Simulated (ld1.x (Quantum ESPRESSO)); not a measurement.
**Hf: generating and testing a PAW potential**

Task: generate the file, and judge it by its errors in other configurations, its logarithmic derivatives, its ghosts and its cutoff.

Program: ld1.x (Quantum ESPRESSO) 7.5. Reference atom: PBEsol, scalar-relativistic, spherical and spin-unpolarised. All values are calculated.

**1. Settings**

The settings as typed:

```
element                 : hafnium (Hf, Z = 72)
type                    : PAW
frozen core             : [Kr] 4d10
valence charge          : 26
reference configuration : 4f14 5s2 5p6 5d2 6s1 6p0 (charge +1)
partial waves           : 5s (bound): rcut 1.45, rcutus 1.65 bohr; 6s (bound): rcut 1.45, rcutus 1.65 bohr; 5p (bound): rcut 1.90, rcutus 2.40 bohr; 6p (bound, empty): rcut 1.90, rcutus 2.40 bohr; 5d (bound): rcut 2.40, rcutus 3.30 bohr; 5d channel at 1.6 Ry: rcut 2.40, rcutus 3.30 bohr; 4f (bound): rcut 0.85, rcutus 1.15 bohr; 4f channel at -1.35 Ry: rcut 0.85, rcutus 1.15 bohr
local potential         : all-electron potential smoothed inside 1.05 bohr (lloc = -1)
core correction         : Bessel-smoothed model core inside 0.65 bohr
augmentation charge     : BESSEL, radius 0.75 bohr
```

An earlier all-electron run gives the scale for the radii.

All-electron outer shells of the reference configuration (PBEsol, scalar-relativistic, ld1.x):

```json
{"shell": "4p", "level (eV)": "-385.66", "outermost node (bohr)": "0.25", "outermost maximum (bohr)": "0.46"}
{"shell": "4d", "level (eV)": "-213.47", "outermost node (bohr)": "0.23", "outermost maximum (bohr)": "0.47"}
{"shell": "5s", "level (eV)": "-73.99", "outermost node (bohr)": "0.55", "outermost maximum (bohr)": "1.01"}
{"shell": "5p", "level (eV)": "-42.55", "outermost node (bohr)": "0.60", "outermost maximum (bohr)": "1.16"}
{"shell": "4f", "level (eV)": "-23.81", "outermost node (bohr)": "–", "outermost maximum (bohr)": "0.45"}
{"shell": "6s", "level (eV)": "-11.01", "outermost node (bohr)": "1.36", "outermost maximum (bohr)": "2.78"}
{"shell": "5d", "level (eV)": "-9.25", "outermost node (bohr)": "0.67", "outermost maximum (bohr)": "1.67"}
{"shell": "6p", "level (eV)": "-6.33", "outermost node (bohr)": "1.64", "outermost maximum (bohr)": "3.62"}
```

**2. Generating the potential**

The input, Hf.in:

```
 &input
   title='Hf', zed=72., rel=1, dft='PBESOL', iswitch=3,
   config='[Xe] 4f14 5d2 6s1 6p0',
   nld=4, rlderiv=3.60, eminld=-7.0, emaxld=5.0, deld=0.02
 /
 &inputp
   pseudotype=3, lpaw=.true., tm=.true., lloc=-1, rcloc=1.05,
   nlcc=.true., new_core_ps=.true., rcore=0.65,
   which_augfun='BESSEL', rmatch_augfun=0.75,
   file_pseudopw='Hf.UPF', file_wfcaegen='ae.wfc', file_wfcncgen='nc.wfc', file_beta='beta', file_chi='chi', file_wfcusgen='us.wfc'
 /
8
5S  1  0   2.00   0.00  1.45  1.65  0.0
6S  2  0   1.00   0.00  1.45  1.65  0.0
5P  2  1   6.00   0.00  1.90  2.40  0.0
6P  3  1   0.00   0.00  1.90  2.40  0.0
5D  3  2   2.00   0.00  2.40  3.30  0.0
5D  3  2   0.00   1.60  2.40  3.30  0.0
4F  4  3  14.00   0.00  0.85  1.15  0.0
4F  4  3   0.00  -1.35  0.85  1.15  0.0
 &test
   configts(1)='4f14 5s2 5p6 5d2 6s1 6p0'
 /
```

Run with:

```
$ ld1.x < Hf.in > Hf.out
```

Output in Hf.out (without the banner and most projector matrices):

```text
     Program LD1 v.7.5
     --------------------------- All-electron run ----------------------------

     Hf
     scalar relativistic calculation

     atomic number is 72.00
     dft =PBESOL   lsd =0 sic =0 latt =0  beta=0.20 tr2=1.0E-14
     Exchange-correlation= PBESOL
                           (   1   4  10   8   0   0   0)
     mesh =1271 r(mesh) =  99.31870 a.u. xmin = -7.00 dx = 0.01250
     1 Ry =  13.60569312 eV, c = 137.03599908

     n l     nl                  e(Ry)          e(Ha)          e(eV)
     1 0     1S 1( 2.00)     -4797.3086     -2398.6543    -65270.7090
     2 0     2S 1( 2.00)      -820.8738      -410.4369    -11168.5566
     2 1     2P 1( 6.00)      -720.8869      -360.4434     -9808.1657
     3 0     3S 1( 2.00)      -187.4160       -93.7080     -2549.9244
     3 1     3P 1( 6.00)      -157.5514       -78.7757     -2143.5960
     4 0     4S 1( 2.00)       -38.1431       -19.0715      -518.9629
     4 1     4P 1( 6.00)       -28.3454       -14.1727      -385.6585
     3 2     3D 1(10.00)      -122.2019       -61.1009     -1662.6410
     5 0     5S 1( 2.00)        -5.4384        -2.7192       -73.9936
     5 1     5P 1( 6.00)        -3.1275        -1.5638       -42.5524
     4 2     4D 1(10.00)       -15.6896        -7.8448      -213.4681
     4 3     4F 1(14.00)        -1.7503        -0.8751       -23.8135
     5 2     5D 1( 2.00)        -0.6798        -0.3399        -9.2486
     6 0     6S 1( 1.00)        -0.8090        -0.4045       -11.0068
     6 1     6P 1( 0.00)        -0.4654        -0.2327        -6.3326

     final scf error:  5.8E-15 reached in  31 iterations

     Etot =  -30146.738930 Ry,  -15073.369465 Ha, -410167.278537 eV

     Ekin =   33033.360305 Ry,   16516.680152 Ha,  449441.763127 eV
     Encl =  -74349.679366 Ry,  -37174.839683 Ha,-1011578.921251 eV
     Eh   =   11775.283381 Ry,    5887.641690 Ha,  160210.892116 eV
     Exc  =    -605.703249 Ry,    -302.851624 Ha,   -8241.012529 eV

     normalization and overlap integrals

     s(1S/1S) =  1.000000  <r> =   0.0190  <r2> =    0.0005  r(max) =   0.0120
     s(2S/2S) =  1.000000  <r> =   0.0804  <r2> =    0.0076  r(max) =   0.0679
     s(2P/2P) =  1.000000  <r> =   0.0717  <r2> =    0.0063  r(max) =   0.0556
     s(3S/3S) =  1.000000  <r> =   0.2087  <r2> =    0.0498  r(max) =   0.1917
     s(3P/3P) =  1.000000  <r> =   0.2086  <r2> =    0.0504  r(max) =   0.1893
     s(4S/4S) =  1.000000  <r> =   0.4683  <r2> =    0.2477  r(max) =   0.4375
     s(4P/4P) =  1.000000  <r> =   0.4978  <r2> =    0.2820  r(max) =   0.4599
     s(3D/3D) =  1.000000  <r> =   0.1890  <r2> =    0.0419  r(max) =   0.1550
     s(5S/5S) =  1.000000  <r> =   1.1349  <r2> =    1.4498  r(max) =   1.0109
     s(5P/5P) =  1.000000  <r> =   1.3415  <r2> =    2.0471  r(max) =   1.1599
     s(4D/4D) =  1.000000  <r> =   0.5353  <r2> =    0.3325  r(max) =   0.4716
     s(4F/4F) =  1.000000  <r> =   0.6772  <r2> =    0.5948  r(max) =   0.4542
     s(5D/5D) =  1.000000  <r> =   2.2699  <r2> =    6.2071  r(max) =   1.6667
     s(6S/6S) =  1.000000  <r> =   3.1874  <r2> =   11.4468  r(max) =   2.7825
     s(6P/6P) =  1.000000  <r> =   4.1829  <r2> =   19.7950  r(max) =   3.6177

     ------------------------ End of All-electron run ------------------------

     --------------------- Generating PAW atomic setup --------------------

      Generating local potential from pseudized AE potential:
      Matching radius rcloc =   1.0500

      Local pseudo, rcloc= 1.050 Estimated cut-off energy=    22.36 Ry

      Computing core charge for nlcc:

       r > 0.65 : true rho core
      Core charge pseudized with two Bessel functions
      Integrated core pseudo-charge :  27.33
      Wfc-us  5S rcutus= 1.646  Estimated cut-off energy=    19.79 Ry
      Wfc-us  6S rcutus= 1.646  Estimated cut-off energy=    38.55 Ry
      Wfc-us  5P rcutus= 2.395  Estimated cut-off energy=    15.20 Ry
      Wfc-us  6P rcutus= 2.395  Estimated cut-off energy=    28.60 Ry
      Wfc-us  5D rcutus= 3.315  Estimated cut-off energy=    10.73 Ry
      Wfc-us  5D rcutus= 3.315  Estimated cut-off energy=    10.80 Ry
      Wfc-us  4F rcutus= 1.160  Estimated cut-off energy=   119.02 Ry
      Wfc-us  4F rcutus= 1.160  Estimated cut-off energy=   125.31 Ry

     Required augmentation: BESSEL   radius:    0.750000
     Suggested rho cutoff for augmentation: 268.85 Ry

     Estimated PAW energy =-1142.546320 Ryd

     The PAW screened D coefficients
    25.10017     9.90026     0.00000     0.00000     0.00000     0.00000
     0.00000     0.00000
     9.90026     3.93579     0.00000     0.00000     0.00000     0.00000
     0.00000     0.00000
     0.00000     0.00000     0.25980     2.93317     0.00000     0.00000
     0.00000     0.00000
     0.00000     0.00000     2.93317     3.32746     0.00000     0.00000
     0.00000     0.00000
     0.00000     0.00000     0.00000     0.00000    -0.31562    -0.04898
     0.00000     0.00000
     0.00000     0.00000     0.00000     0.00000    -0.04898     0.27824
     0.00000     0.00000
     0.00000     0.00000     0.00000     0.00000     0.00000     0.00000
    -3.64939    -1.87873
     0.00000     0.00000     0.00000     0.00000     0.00000     0.00000
    -1.87873    -0.96412

     The PAW descreened D coefficients (US)
   -14.74342    -5.51270     0.00000     0.00000     0.00000     0.00000
     0.00000     0.00000
    -5.51270    -2.18481     0.00000     0.00000     0.00000     0.00000
     0.00000     0.00000
     0.00000     0.00000    24.03023   -12.40784     0.00000     0.00000
     0.00000     0.00000
     0.00000     0.00000   -12.40784   -18.21058     0.00000     0.00000
     0.00000     0.00000
     0.00000     0.00000     0.00000     0.00000    27.37620    18.05624
     0.00000     0.00000
     0.00000     0.00000     0.00000     0.00000    18.05624     5.57823
     0.00000     0.00000
     0.00000     0.00000     0.00000     0.00000     0.00000     0.00000
    30.06293    16.36417
     0.00000     0.00000     0.00000     0.00000     0.00000     0.00000
    16.36417     8.91505

     ------------------- End of pseudopotential generation -------------------

     [... the all-electron block is printed once more ...]


     Computing logarithmic derivative in   3.59521
     Computing logarithmic derivative in   3.59521
     Computing the partial wave expansion
     R is outside the sphere for l=    0 j= 0.00
     R is outside the sphere for l=    0 j= 0.00
     R is outside the sphere for l=    1 j= 0.00
     R is outside the sphere for l=    1 j= 0.00
     R is outside the sphere for l=    2 j= 0.00
     R is outside the sphere for l=    2 j= 0.00
     R is outside the sphere for l=    3 j= 0.00
     R is outside the sphere for l=    3 j= 0.00

     ---------------------- Testing the pseudopotential ----------------------

     Hf
     scalar relativistic calculation

     atomic number is 72.00   valence charge is 26.00
     dft = SLA  PW   PSX  PSC   lsd =0 sic =0 latt =0  beta=0.20 tr2=1.0E-14
     mesh =1271 r(mesh) =  99.31870 xmin = -7.00 dx = 0.01250

     n l     nl             e AE (Ry)        e PS (Ry)    De AE-PS (Ry)
     4 3     4F   1(14.00)       -1.75026       -1.75016       -0.00010
     1 0     5S   1( 2.00)       -5.43843       -5.43829       -0.00014
     2 1     5P   1( 6.00)       -3.12754       -3.12752       -0.00003
     3 2     5D   1( 2.00)       -0.67976       -0.67972       -0.00004
     2 0     6S   1( 1.00)       -0.80898       -0.80898       -0.00000
     3 1     6P   1( 0.00)       -0.46543       -0.46540       -0.00003

     eps = 7.7E-15  iter = 16

     Etot =  -30146.738930 Ry,  -15073.369465 Ha, -410167.278537 eV
     Etotps = -1142.546364 Ry,    -571.273182 Ha,  -15545.135210 eV

     Ekin =    1079.488696 Ry,     539.744348 Ha,   14687.191926 eV
     Encl =   -2185.354718 Ry,   -1092.677359 Ha,  -29733.265654 eV
     Ehrt =     569.023035 Ry,     284.511517 Ha,    7741.952793 eV
     Ecxc =    -605.703377 Ry,    -302.851689 Ha,   -8241.014275 eV
     (Ecc =    -121.052473 Ry,     -60.526236 Ha,   -1647.002795 eV)

     ---------------------- End of pseudopotential test ----------------------
```

It took 3.3 s on 1 thread of Neoverse-V1, shared host. (Generation and the later configuration tests together.)

All-electron and pseudo partial waves u(r) = r·R(r), from the program's wave files:

```
r (bohr)   4f AE   4f PS
   0.165  0.4451  0.0076
   0.330  1.1080  0.0976
   0.495  1.2228  0.3397
   0.660  1.0724  0.6271
   0.825  0.8710  0.7578
   0.990  0.6883  0.6823
   1.155  0.5387  0.5387
   1.320  0.4206  0.4206
   1.485  0.3287  0.3287
   1.650  0.2576  0.2576
   1.815  0.2025  0.2025
   1.980  0.1597  0.1597
   2.145  0.1264  0.1264
   2.310  0.1004  0.1004
   2.475  0.0800  0.0800
   2.640  0.0640  0.0640
   2.805  0.0513  0.0513
   2.970  0.0412  0.0412
   3.135  0.0331  0.0331
   3.300  0.0267  0.0267
   3.465  0.0215  0.0215
   3.630  0.0174  0.0174
   3.795  0.0140  0.0140
   3.960  0.0113  0.0113
   4.125  0.0092  0.0092
   4.290  0.0074  0.0074
```

(Continued in part 2 of 2.)
